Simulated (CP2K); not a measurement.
# GFN2-xTB run of BSiH3O2 (SMILES OB1O[SiH2]1)

What is the energy difference between two shapes of BSiH3O2 at GFN2-xTB? 

The results are computed with CP2K 2026.2.

### Step 1. The molecule

The species is BSiH3O2 (7 atoms), meant as a singlet with charge 0. As SMILES, `OB1O[SiH2]1`. Geometry: relaxed at GFN2-xTB. This is one conformer, not always the lowest.

Bond lengths: O1–B2 1.329 Å, B2–O3 1.334 Å, B2–Si4 1.890 Å, O3–Si4 1.788 Å, O1–H5 0.955 Å, Si4–H6 1.458 Å, Si4–H7 1.459 Å. Some angles: O1–B2–O3 133.7°, O1–B2–Si4 161.6°, O3–B2–Si4 64.7°, B2–O3–Si4 72.9°, B2–Si4–O3 42.4°, B2–O1–H5 119.3°, B2–Si4–H6 121.6°, B2–Si4–H7 121.7°, O3–Si4–H6 103.9°, O3–Si4–H7 104.1°.

### Step 2. Energy and gradient at GFN2-xTB

Contents of molecule.xyz:

```xyz
7

O     -1.636090    -0.749640    -0.939730
B     -0.559730    -0.384250    -0.251540
O      0.185040    -0.980690     0.680870
Si     0.894610     0.634930     0.393970
H     -2.011840    -0.144510    -1.576060
H      0.861180     1.269920     1.705620
H      2.266840     0.354240    -0.013110
```

Contents of mol.inp:

```
&GLOBAL
  PROJECT mol
  RUN_TYPE ENERGY_FORCE
  PRINT_LEVEL MEDIUM
&END GLOBAL

&FORCE_EVAL
  METHOD Quickstep
  &DFT
    &QS
      METHOD XTB
      EPS_DEFAULT 1.0E-10
      &XTB
        GFN_TYPE TBLITE
        &TBLITE
          METHOD GFN2
        &END TBLITE
        CHECK_ATOMIC_CHARGES F
      &END XTB
    &END QS
    &POISSON
      PERIODIC NONE
      POISSON_SOLVER ANALYTIC
    &END POISSON
    &SCF
      SCF_GUESS ATOMIC
      EPS_SCF 1.0E-07
      MAX_SCF 150
      ADDED_MOS 2
      &DIAGONALIZATION
        ALGORITHM STANDARD
      &END DIAGONALIZATION
      &MIXING
        METHOD DIRECT_P_MIXING
        ALPHA 0.4
      &END MIXING
    &END SCF
    &PRINT
      &MOMENTS
        PERIODIC F
        REFERENCE COM
        MAX_MOMENT 1
      &END MOMENTS
      &MO ON
        ENERGIES T
        OCCUPATION_NUMBERS T
        NDIGITS 6
        &EACH
          QS_SCF 0
        &END EACH
        ADD_LAST NUMERIC
      &END MO
      &HIRSHFELD OFF
      &END HIRSHFELD
    &END PRINT
  &END DFT
  &SUBSYS
    &CELL
      ABC 20.3 18.3 19.3
      PERIODIC NONE
    &END CELL
    &TOPOLOGY
      COORD_FILE_NAME molecule.xyz
      COORD_FILE_FORMAT XYZ
      &CENTER_COORDINATES
      &END CENTER_COORDINATES
    &END TOPOLOGY
  &END SUBSYS
  &PRINT
    &FORCES ON
    &END FORCES
  &END PRINT
&END FORCE_EVAL
```

Command:

```
$ OMP_NUM_THREADS=1 cp2k.psmp -i mol.inp > mol.out 2>&1
```

Output:

```text
CP2K| version string:                                       CP2K version 2026.2
[...]
 GLOBAL| Method name                                                        CP2K
[...]
 GLOBAL| Run type                                                   ENERGY_FORCE
[...]
                             - Atoms:                                          7
[...]
                             - Spherical basis functions:                     24
[...]
 Number of electrons:                                                         22
[...]
  *** SCF run converged in    20 steps ***
[...]
  Fermi energy:                                                -0.23806048814936
[...]
 TB_DIPOLE| Moment [Debye]         -0.62739240       3.55978678      -2.42740639
 TB_DIPOLE| Derivative [a.u.]       0.00000000       0.00000000       0.00000000
[...]
 ENERGY| Total FORCE_EVAL ( QS ) energy [hartree]            -12.677035038820771
 FORCES| Atomic forces [hartree/bohr]
 FORCES|   Atom     x               y               z               |f|
 FORCES|      1  1.50997471E-04  7.01941211E-05  5.34180712E-05   1.74874073E-04
 FORCES|      2 -5.38752627E-05 -4.41936580E-04  2.11518617E-04   4.92900203E-04
 FORCES|      3 -3.02877817E-04 -6.76675273E-05 -3.40465945E-04   4.60685279E-04
 FORCES|      4  1.68907418E-04  2.67106928E-04 -2.36060316E-04   3.94462038E-04
 FORCES|      5  5.77835967E-05  4.43284973E-05  6.05043588E-05   9.46822959E-05
 FORCES|      6  6.34629757E-06  1.83576926E-04  2.24366020E-04   2.89967022E-04
 FORCES|      7 -2.72817039E-05 -5.56023648E-05  2.67191937E-05   6.74524252E-05
 FORCES| Sum    -1.20807227E-16  1.64771625E-16 -9.53860743E-17
 FORCES| Total atomic force                                       2.25482988E-16
[...]
```

It took 0.22 s on 1 thread of Arm Neoverse V2, shared host.

### Step 3. The distorted shape

Contents of molecule.xyz:

```xyz
7

O     -1.761991    -0.645884    -1.019590
B     -0.465064    -0.364192    -0.307186
O      0.149809    -0.952167     0.589569
Si     0.745205     0.575326     0.408556
H     -2.010356    -0.152936    -1.504282
H      0.806138     1.189144     1.827367
H      2.319293     0.471707     0.104861
```

Contents of molecule.inp:

```
&FORCE_EVAL
  METHOD QUICKSTEP
  &DFT
    &QS
      METHOD XTB
      EPS_DEFAULT 1.0E-10
      &XTB
        GFN_TYPE TBLITE
        &TBLITE
          METHOD GFN2
        &END TBLITE
        CHECK_ATOMIC_CHARGES F
      &END XTB
    &END QS
    &POISSON
      PERIODIC NONE
      POISSON_SOLVER ANALYTIC
    &END POISSON
    &SCF
      SCF_GUESS ATOMIC
      EPS_SCF 1.0E-07
      MAX_SCF 150
      ADDED_MOS 2
      &DIAGONALIZATION
        ALGORITHM STANDARD
      &END DIAGONALIZATION
      &MIXING
        METHOD DIRECT_P_MIXING
        ALPHA 0.4
      &END MIXING
    &END SCF
    &PRINT
      &MOMENTS
        PERIODIC F
        REFERENCE COM
        MAX_MOMENT 1
      &END MOMENTS
      &MO ON
        ENERGIES T
        OCCUPATION_NUMBERS T
        NDIGITS 6
        &EACH
          QS_SCF 0
        &END EACH
        ADD_LAST NUMERIC
      &END MO
      &HIRSHFELD OFF
      &END HIRSHFELD
    &END PRINT
  &END DFT
  &SUBSYS
    &CELL
      ABC 20.3 18.1 19.3
      PERIODIC NONE
    &END CELL
    &TOPOLOGY
      COORD_FILE_NAME molecule.xyz
      COORD_FILE_FORMAT XYZ
      &CENTER_COORDINATES
      &END CENTER_COORDINATES
    &END TOPOLOGY
  &END SUBSYS
  &PRINT
    &FORCES ON
    &END FORCES
  &END PRINT
&END FORCE_EVAL
&GLOBAL
  PROJECT_NAME molecule
  RUN_TYPE ENERGY_FORCE
  PRINT_LEVEL MEDIUM
&END GLOBAL
```

Command:

```
$ OMP_NUM_THREADS=1 cp2k.psmp -i molecule.inp > molecule.out 2>&1
```

Output:

```text
CP2K| version string:                                       CP2K version 2026.2
[...]
 GLOBAL| Method name                                                        CP2K
[...]
 GLOBAL| Run type                                                   ENERGY_FORCE
[...]
                             - Atoms:                                          7
[...]
                             - Spherical basis functions:                     24
[...]
 Number of electrons:                                                         22
[...]
  *** SCF run converged in    19 steps ***
[...]
  Fermi energy:                                                -0.27268896294481
[...]
 TB_DIPOLE| Moment [Debye]          0.20462085       3.08017182      -1.42341126
 TB_DIPOLE| Derivative [a.u.]       0.00000000       0.00000000       0.00000000
[...]
 ENERGY| Total FORCE_EVAL ( QS ) energy [hartree]            -12.533293201015386
 FORCES| Atomic forces [hartree/bohr]
 FORCES|   Atom     x               y               z               |f|
 FORCES|      1  2.40578594E-01 -3.52261701E-01  3.83783403E-01   5.73808388E-01
 FORCES|      2 -2.36691174E-01 -5.07135252E-02 -1.73062028E-01   2.97565185E-01
 FORCES|      3  3.55821258E-02 -9.66692314E-02  7.82165001E-02   1.29340051E-01
 FORCES|      4  1.78309438E-01  1.49110339E-01  8.41374925E-02   2.47198840E-01
 FORCES|      5 -1.80035114E-01  3.61053304E-01 -3.53615792E-01   5.36485097E-01
 FORCES|      6 -6.36127306E-03 -9.27003774E-03 -2.16185251E-02   2.43671915E-02
 FORCES|      7 -3.13825968E-02 -1.24914746E-03  2.15895019E-03   3.14815631E-02
 FORCES| Sum    -2.77555756E-17 -1.02999206E-16 -1.19262239E-16
 FORCES| Total atomic force                                       1.60008406E-16
[...]
```

Wall time 0.22 s (1 thread of Arm Neoverse V2, shared host).

### Step 4. Summary of results

At GFN2-xTB:

```
                                                  quantity         value
                                 first shape: total energy  -12.67704 Eh
    first shape: dipole moment (from atomic charges alone)        4.35 D
                                  first shape: HOMO energy      -9.45 eV
                                  first shape: LUMO energy      -5.58 eV
                                first shape: HOMO–LUMO gap       3.87 eV
                     first shape: largest force on an atom    0.025 eV/Å
                             distorted shape: total energy  -12.53329 Eh
distorted shape: dipole moment (from atomic charges alone)        3.40 D
                              distorted shape: HOMO energy     -10.20 eV
                              distorted shape: LUMO energy      -6.52 eV
                            distorted shape: HOMO–LUMO gap       3.68 eV
                 distorted shape: largest force on an atom   29.506 eV/Å
                    energy change with the atoms displaced      3.911 eV
```

**Reading.** With the atoms displaced the energy rises by 3.91 eV (90 kcal/mol). The dipole (first shape) comes from point charges on the atoms alone, without atomic dipoles, so it is partial. The dipole (distorted shape) comes from point charges on the atoms alone, without atomic dipoles, so it is partial.
